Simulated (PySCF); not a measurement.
# B2BrH5O2Si: core binding energies at several levels of theory, part 3 of 4

PySCF 2.14.0. Atoms count from 0.

### 8 Core holes by ΔSCF: SCAN, X2C

What the job is given:

```
{"job": {"kind": "xps", "basis": "pcX-1"}, "charge": 0, "multiplicity": 1}
B      3.122847    -1.247420    -0.930469
O      1.852361    -0.975467    -1.250722
B      0.589059    -0.802636    -1.642342
Br     0.158781    -1.117648    -3.515316
O     -0.367381    -0.418715    -0.784116
Si    -2.025646    -0.163680    -0.964559
H      3.410418    -2.374838    -0.598669
H      3.934742    -0.352473    -0.981221
H     -2.528980     0.172405     0.393021
H     -2.260602     0.967436    -1.903499
H     -2.674947    -1.406048    -1.466704
```

Level: delta-SCF UKS SCAN, pcX-1 on the ionised atom, pcseg-1 elsewhere, spin-free X2C.

The program printed:

```text
ground state, core basis on atom 0 (B), 136 functions
  cycle   1  E = -3091.86966770  |g| = 8.34e-01
  cycle   2  E = -3091.50545321  |g| = 1.61e+00
  cycle   3  E = -3091.99373435  |g| = 1.44e-01
  cycle   4  E = -3091.99859072  |g| = 5.88e-02
  cycle   5  E = -3091.99961534  |g| = 1.25e-02
  cycle   6  E = -3091.99966025  |g| = 2.98e-03
  cycle   7  E = -3091.99965614  |g| = 2.56e-03
  cycle   8  E = -3091.99965732  |g| = 4.29e-04
  E(ground) = -3092.18869041 Eh
hole in B 1s of atom 0
  cycle   1  E = -3084.34741212  |g| = 1.15e+00
  cycle   2  E = -3082.47944349  |g| = 1.81e+00
  cycle   3  E = -3084.52226888  |g| = 5.74e-01
  cycle   4  E = -3084.70293175  |g| = 2.85e-01
  cycle   5  E = -3084.70898769  |g| = 2.80e-01
  cycle   6  E = -3084.74297094  |g| = 3.73e-02
  cycle   7  E = -3084.74387675  |g| = 2.00e-02
  cycle   8  E = -3084.74414057  |g| = 1.79e-02
  cycle   9  E = -3084.74433070  |g| = 1.06e-02
  cycle  10  E = -3084.74443169  |g| = 4.78e-03
  cycle  11  E = -3084.74445741  |g| = 3.47e-03
  cycle  12  E = -3084.74446684  |g| = 5.31e-04
  cycle  13  E = -3084.74446843  |g| = 3.19e-04
  E(ion) = -3084.93191313 Eh   <S^2> = 0.9449   hole on atom = 1.000   binding energy = 197.467 eV
ground state, core basis on atom 1 (O), 136 functions
  cycle   1  E = -3092.00390885  |g| = 3.40e-02
  cycle   2  E = -3092.00351111  |g| = 5.55e-02
  cycle   3  E = -3092.00403536  |g| = 7.23e-03
  cycle   4  E = -3092.00404092  |g| = 3.07e-03
  cycle   5  E = -3092.00404327  |g| = 5.14e-04
  cycle   6  E = -3092.00404163  |g| = 1.19e-04
  E(ground) = -3092.18853724 Eh
hole in O 1s of atom 1
  cycle   1  E = -3071.35981520  |g| = 2.23e+00
  cycle   2  E = -3070.82405209  |g| = 2.19e+00
  cycle   3  E = -3072.06215666  |g| = 4.94e-01
  cycle   4  E = -3072.10815765  |g| = 3.57e-01
  cycle   5  E = -3072.17274213  |g| = 5.71e-02
  cycle   6  E = -3072.17316699  |g| = 4.14e-02
  cycle   7  E = -3072.17398060  |g| = 5.63e-03
  cycle   8  E = -3072.17399653  |g| = 1.39e-03
  cycle   9  E = -3072.17400214  |g| = 4.21e-04
  E(ion) = -3072.35830201 Eh   <S^2> = 0.7607   hole on atom = 1.000   binding energy = 539.608 eV
ground state, core basis on atom 2 (B), 136 functions
  cycle   1  E = -3092.00084071  |g| = 4.07e-02
  cycle   2  E = -3092.00022327  |g| = 6.82e-02
  cycle   3  E = -3092.00107535  |g| = 8.13e-03
  cycle   4  E = -3092.00108000  |g| = 4.66e-03
  cycle   5  E = -3092.00108972  |g| = 5.98e-04
  cycle   6  E = -3092.00108902  |g| = 3.42e-04
  E(ground) = -3092.18889761 Eh
hole in B 1s of atom 2
  cycle   1  E = -3084.28288986  |g| = 1.18e+00
  cycle   2  E = -3082.27164610  |g| = 2.12e+00
  cycle   3  E = -3084.55404542  |g| = 4.71e-01
  cycle   4  E = -3084.63764048  |g| = 3.51e-01
  cycle   5  E = -3084.68278568  |g| = 1.53e-01
  cycle   6  E = -3084.69199148  |g| = 3.80e-02
  cycle   7  E = -3084.69234648  |g| = 2.71e-02
  cycle   8  E = -3084.69268031  |g| = 5.99e-03
  cycle   9  E = -3084.69271769  |g| = 3.28e-03
  cycle  10  E = -3084.69272768  |g| = 1.77e-03
  cycle  11  E = -3084.69273173  |g| = 4.59e-04
  E(ion) = -3084.87805215 Eh   <S^2> = 0.7943   hole on atom = 1.000   binding energy = 198.938 eV
ground state, core basis on atom 4 (O), 136 functions
  cycle   1  E = -3092.00441656  |g| = 2.91e-02
  cycle   2  E = -3092.00421807  |g| = 3.94e-02
  cycle   3  E = -3092.00448289  |g| = 9.74e-03
  cycle   4  E = -3092.00449961  |g| = 2.13e-03
  cycle   5  E = -3092.00449669  |g| = 6.98e-04
  cycle   6  E = -3092.00449889  |g| = 8.44e-05
  E(ground) = -3092.18892970 Eh
hole in O 1s of atom 4
  cycle   1  E = -3071.37777427  |g| = 2.23e+00
  cycle   2  E = -3070.72674871  |g| = 2.25e+00
  cycle   3  E = -3072.07242393  |g| = 5.19e-01
  cycle   4  E = -3072.12777180  |g| = 3.74e-01
  cycle   5  E = -3072.19982569  |g| = 6.22e-02
  cycle   6  E = -3072.20063313  |g| = 3.90e-02
  cycle   7  E = -3072.20130349  |g| = 7.11e-03
  cycle   8  E = -3072.20133183  |g| = 1.62e-03
  cycle   9  E = -3072.20133280  |g| = 4.88e-04
  E(ion) = -3072.38511508 Eh   <S^2> = 0.7609   hole on atom = 1.000   binding energy = 538.889 eV
ground state, core basis on atom 5 (Si), 148 functions
  cycle   1  E = -3092.09914602  |g| = 1.85e-01
  cycle   2  E = -3092.09896228  |g| = 5.87e-02
  cycle   3  E = -3092.09844918  |g| = 7.25e-02
  cycle   4  E = -3092.09939196  |g| = 1.29e-02
  cycle   5  E = -3092.09941473  |g| = 2.40e-03
  cycle   6  E = -3092.09941780  |g| = 4.84e-04
  E(ground) = -3092.24493199 Eh
hole in Si 1s of atom 5
  cycle   1  E = -3023.13149300  |g| = 4.35e+00
  cycle   2  E = -3021.81410368  |g| = 2.36e+00
  cycle   3  E = -3019.56965232  |g| = 2.23e+00
  cycle   4  E = -3024.02239028  |g| = 5.69e-01
  cycle   5  E = -3024.10617544  |g| = 4.23e-01
  cycle   6  E = -3024.17130705  |g| = 9.82e-02
  cycle   7  E = -3024.17617617  |g| = 4.30e-02
  cycle   8  E = -3024.17699774  |g| = 1.69e-02
  cycle   9  E = -3024.17710548  |g| = 4.74e-03
  cycle  10  E = -3024.17711754  |g| = 1.57e-03
  cycle  11  E = -3024.17711507  |g| = 5.08e-04
  cycle  12  E = -3024.17711650  |g| = 8.82e-05
  E(ion) = -3024.33114302 Eh   <S^2> = 0.7522   hole on atom = 1.000   binding energy = 1848.028 eV
hole in Si 2p of atom 5
  cycle   1  E = -3087.78867533  |g| = 1.22e+00
  cycle   2  E = -3086.26808987  |g| = 1.47e+00
  cycle   3  E = -3087.81402697  |g| = 6.81e-01
  cycle   4  E = -3088.06266393  |g| = 2.37e-01
  cycle   5  E = -3088.09090523  |g| = 1.56e-01
  cycle   6  E = -3088.10060612  |g| = 3.16e-02
  cycle   7  E = -3088.10084808  |g| = 2.46e-02
  cycle   8  E = -3088.10111839  |g| = 3.33e-03
  cycle   9  E = -3088.10112202  |g| = 1.12e-03
  cycle  10  E = -3088.10112355  |g| = 4.77e-04
  E(ion) = -3088.25742087 Eh   <S^2> = 0.7512   hole on atom = 1.003   binding energy = 108.506 eV
  2p3/2 = 108.236 eV   2p1/2 = 108.861 eV
```

Run time: 34 s. Hardware: 1 thread of Arm Neoverse V1, shared host; peak memory 0.46 GiB.

Binding energies by hole, beside the orbital energy of the ground state; the difference holds orbital relaxation and, for a density functional, its self-interaction error:

```tsv
hole	stands for	environment	ΔSCF (eV; 2p as the shell's mean)	−ε (eV)	⟨S²⟩
B1s on B0	B0	boron bonded to O, 2 H	197.47 (doubtful)	181.3	0.945
O1s on O1	O1	oxygen bonded to 2 B	539.61	517.7	0.761
B1s on B2	B2	boron bonded to Br, 2 O	198.94	183.1	0.794
O1s on O4	O4	oxygen bonded to B, Si	538.89	517.2	0.761
Si1s on Si5	Si5	silicon bonded to O, 3 H	1848.03	1794.5	0.752
Si2p on Si5	Si5	silicon bonded to O, 3 H	108.44	97.3	0.751
```

Doubtful: the ion did not converge, its hole moved, or its ⟨S²⟩ is well above 0.75.

With the spin-orbit splitting: Si5 2p3/2 108.24, 2p1/2 108.86 eV. The table gives each 2p level as the mean over the whole 2p shell (two parts 2p3/2, one part 2p1/2), which differs a little from the single hole in the log.

### 9 Core-electron binding energies: SCAN, X2C

Settings changed since step 8:

```diff
@@ -1,2 +1,2 @@
-{"job": {"kind": "xps", "basis": "pcX-1"}, "charge": 0, "multiplicity": 1}
+{"job": {"kind": "xps", "basis": "def2-TZVP"}, "charge": 0, "multiplicity": 1}
 B      3.122847    -1.247420    -0.930469
```

Method: delta-SCF UKS SCAN, def2-TZVP on the ionised atom, pcseg-1 elsewhere, spin-free X2C.

The program printed:

```text
ground state, core basis on atom 0 (B), 143 functions
  cycle   1  E = -3091.88123595  |g| = 8.44e-01
  cycle   2  E = -3091.50531777  |g| = 1.63e+00
  cycle   3  E = -3092.00786321  |g| = 1.48e-01
  cycle   4  E = -3092.01295091  |g| = 6.16e-02
  cycle   5  E = -3092.01406284  |g| = 1.33e-02
  cycle   6  E = -3092.01410929  |g| = 4.41e-03
  cycle   7  E = -3092.01411010  |g| = 3.37e-03
  cycle   8  E = -3092.01410789  |g| = 3.59e-04
  E(ground) = -3092.20291667 Eh
hole in B 1s of atom 0
  cycle   1  E = -3084.35973418  |g| = 1.13e+00
  cycle   2  E = -3082.56541875  |g| = 1.66e+00
  cycle   3  E = -3084.47807168  |g| = 6.26e-01
  cycle   4  E = -3084.69689448  |g| = 2.86e-01
  cycle   5  E = -3084.71442454  |g| = 2.74e-01
  cycle   6  E = -3084.74253181  |g| = 5.29e-02
  cycle   7  E = -3084.74492296  |g| = 1.55e-02
  cycle   8  E = -3084.74503302  |g| = 1.78e-02
  cycle   9  E = -3084.74535041  |g| = 1.04e-02
  cycle  10  E = -3084.74544250  |g| = 9.40e-03
  cycle  11  E = -3084.74553299  |g| = 4.46e-03
  cycle  12  E = -3084.74555141  |g| = 2.59e-03
  cycle  13  E = -3084.74555660  |g| = 3.96e-04
  E(ion) = -3084.93334759 Eh   <S^2> = 0.9299   hole on atom = 1.000   binding energy = 197.815 eV
ground state, core basis on atom 1 (O), 143 functions
  cycle   1  E = -3092.04529242  |g| = 7.20e-02
  cycle   2  E = -3092.04221585  |g| = 1.49e-01
  cycle   3  E = -3092.04615812  |g| = 4.53e-03
  cycle   4  E = -3092.04616578  |g| = 3.40e-03
  cycle   5  E = -3092.04616816  |g| = 6.01e-04
  cycle   6  E = -3092.04617095  |g| = 1.44e-04
  E(ground) = -3092.23127908 Eh
hole in O 1s of atom 1
  cycle   1  E = -3071.40024802  |g| = 2.15e+00
  cycle   2  E = -3070.90310322  |g| = 1.99e+00
  cycle   3  E = -3072.06215917  |g| = 5.41e-01
  cycle   4  E = -3072.14004437  |g| = 3.40e-01
  cycle   5  E = -3072.19726207  |g| = 6.45e-02
  cycle   6  E = -3072.19804628  |g| = 4.11e-02
  cycle   7  E = -3072.19884672  |g| = 5.34e-03
  cycle   8  E = -3072.19886254  |g| = 1.55e-03
  cycle   9  E = -3072.19886341  |g| = 3.95e-04
  E(ion) = -3072.38383337 Eh   <S^2> = 0.7606   hole on atom = 1.000   binding energy = 540.077 eV
ground state, core basis on atom 2 (B), 143 functions
  cycle   1  E = -3092.02075121  |g| = 1.11e-01
  cycle   2  E = -3092.01526697  |g| = 2.04e-01
  cycle   3  E = -3092.02292529  |g| = 1.47e-02
  cycle   4  E = -3092.02297357  |g| = 4.55e-03
  cycle   5  E = -3092.02297743  |g| = 1.14e-03
  cycle   6  E = -3092.02297534  |g| = 6.27e-04
  cycle   7  E = -3092.02297621  |g| = 1.10e-04
  E(ground) = -3092.21036923 Eh
hole in B 1s of atom 2
  cycle   1  E = -3084.30622162  |g| = 1.16e+00
  cycle   2  E = -3082.35879949  |g| = 2.01e+00
  cycle   3  E = -3084.54402004  |g| = 5.07e-01
  cycle   4  E = -3084.66207996  |g| = 3.13e-01
  cycle   5  E = -3084.69466070  |g| = 1.59e-01
  cycle   6  E = -3084.70460135  |g| = 3.75e-02
  cycle   7  E = -3084.70504724  |g| = 2.36e-02
  cycle   8  E = -3084.70531254  |g| = 5.57e-03
  cycle   9  E = -3084.70535616  |g| = 2.91e-03
  cycle  10  E = -3084.70536803  |g| = 1.83e-03
  cycle  11  E = -3084.70537018  |g| = 4.85e-04
  E(ion) = -3084.89110583 Eh   <S^2> = 0.7877   hole on atom = 1.000   binding energy = 199.167 eV
ground state, core basis on atom 4 (O), 143 functions
  cycle   1  E = -3092.04868554  |g| = 6.93e-02
  cycle   2  E = -3092.04595627  |g| = 1.40e-01
  cycle   3  E = -3092.04949263  |g| = 6.29e-03
  cycle   4  E = -3092.04949710  |g| = 2.24e-03
  cycle   5  E = -3092.04949723  |g| = 9.99e-04
  cycle   6  E = -3092.04950055  |g| = 2.27e-04
  E(ground) = -3092.23374001 Eh
hole in O 1s of atom 4
  cycle   1  E = -3071.41949941  |g| = 2.14e+00
  cycle   2  E = -3070.80407383  |g| = 2.04e+00
  cycle   3  E = -3072.06663199  |g| = 5.72e-01
  cycle   4  E = -3072.16187670  |g| = 3.53e-01
  cycle   5  E = -3072.22486080  |g| = 7.17e-02
  cycle   6  E = -3072.22617762  |g| = 3.84e-02
  cycle   7  E = -3072.22682695  |g| = 6.38e-03
  cycle   8  E = -3072.22684641  |g| = 1.74e-03
  cycle   9  E = -3072.22684988  |g| = 4.75e-04
  E(ion) = -3072.41010999 Eh   <S^2> = 0.7607   hole on atom = 1.000   binding energy = 539.428 eV
ground state, core basis on atom 5 (Si), 145 functions
  cycle   1  E = -3092.04758356  |g| = 1.24e-01
  cycle   2  E = -3092.04117912  |g| = 2.20e-01
  cycle   3  E = -3092.04999826  |g| = 2.10e-02
  cycle   4  E = -3092.05008055  |g| = 4.56e-03
  cycle   5  E = -3092.05008329  |g| = 1.75e-03
  cycle   6  E = -3092.05008430  |g| = 5.41e-04
  cycle   7  E = -3092.05008022  |g| = 1.83e-04
  E(ground) = -3092.19640901 Eh
hole in Si 1s of atom 5
  cycle   1  E = -3023.06457547  |g| = 2.95e+00
  cycle   2  E = -3021.51573314  |g| = 2.08e+00
  cycle   3  E = -3019.95543715  |g| = 1.89e+00
  cycle   4  E = -3023.88479926  |g| = 4.37e-01
  cycle   5  E = -3023.94168680  |g| = 3.46e-01
  cycle   6  E = -3023.98496547  |g| = 9.71e-02
  cycle   7  E = -3023.98982168  |g| = 3.20e-02
  cycle   8  E = -3023.99029862  |g| = 1.29e-02
  cycle   9  E = -3023.99036463  |g| = 4.05e-03
  cycle  10  E = -3023.99037520  |g| = 1.29e-03
  cycle  11  E = -3023.99037520  |g| = 5.74e-04
  cycle  12  E = -3023.99037499  |g| = 1.18e-04
  E(ion) = -3024.14495742 Eh   <S^2> = 0.7519   hole on atom = 1.000   binding energy = 1851.774 eV
hole in Si 2p of atom 5
  cycle   1  E = -3087.74064744  |g| = 1.18e+00
  cycle   2  E = -3086.12026016  |g| = 1.47e+00
  cycle   3  E = -3087.78689058  |g| = 6.30e-01
  cycle   4  E = -3088.01437737  |g| = 2.32e-01
  cycle   5  E = -3088.03872021  |g| = 1.60e-01
  cycle   6  E = -3088.04888114  |g| = 3.07e-02
  cycle   7  E = -3088.04913538  |g| = 2.31e-02
  cycle   8  E = -3088.04938049  |g| = 3.50e-03
  cycle   9  E = -3088.04938687  |g| = 1.22e-03
  cycle  10  E = -3088.04938792  |g| = 4.48e-04
  E(ion) = -3088.20747077 Eh   <S^2> = 0.7511   hole on atom = 1.003   binding energy = 108.545 eV
  2p3/2 = 108.286 eV   2p1/2 = 108.900 eV
```

It took 38 s on 1 thread of Arm Neoverse V1, shared host; peak memory 0.49 GiB.

Binding energies by hole, beside the orbital energy of the ground state; the difference holds orbital relaxation and, for a density functional, its self-interaction error:

```tsv
hole	stands for	environment	ΔSCF (eV; 2p as the shell's mean)	−ε (eV)	⟨S²⟩
B1s on B0	B0	boron bonded to O, 2 H	197.82 (doubtful)	181.4	0.930
O1s on O1	O1	oxygen bonded to 2 B	540.08	517.8	0.761
B1s on B2	B2	boron bonded to Br, 2 O	199.17	183.0	0.788
O1s on O4	O4	oxygen bonded to B, Si	539.43	517.3	0.761
Si1s on Si5	Si5	silicon bonded to O, 3 H	1851.77	1795.4	0.752
Si2p on Si5	Si5	silicon bonded to O, 3 H	108.49	97.3	0.751
```

Doubtful: the ion did not converge, its hole moved, or its ⟨S²⟩ is well above 0.75.

With the spin-orbit splitting: Si5 2p3/2 108.29, 2p1/2 108.90 eV. The table gives each 2p level as the mean over the whole 2p shell (two parts 2p3/2, one part 2p1/2), which differs a little from the single hole in the log.

(Part 3 of 4 ends here.)
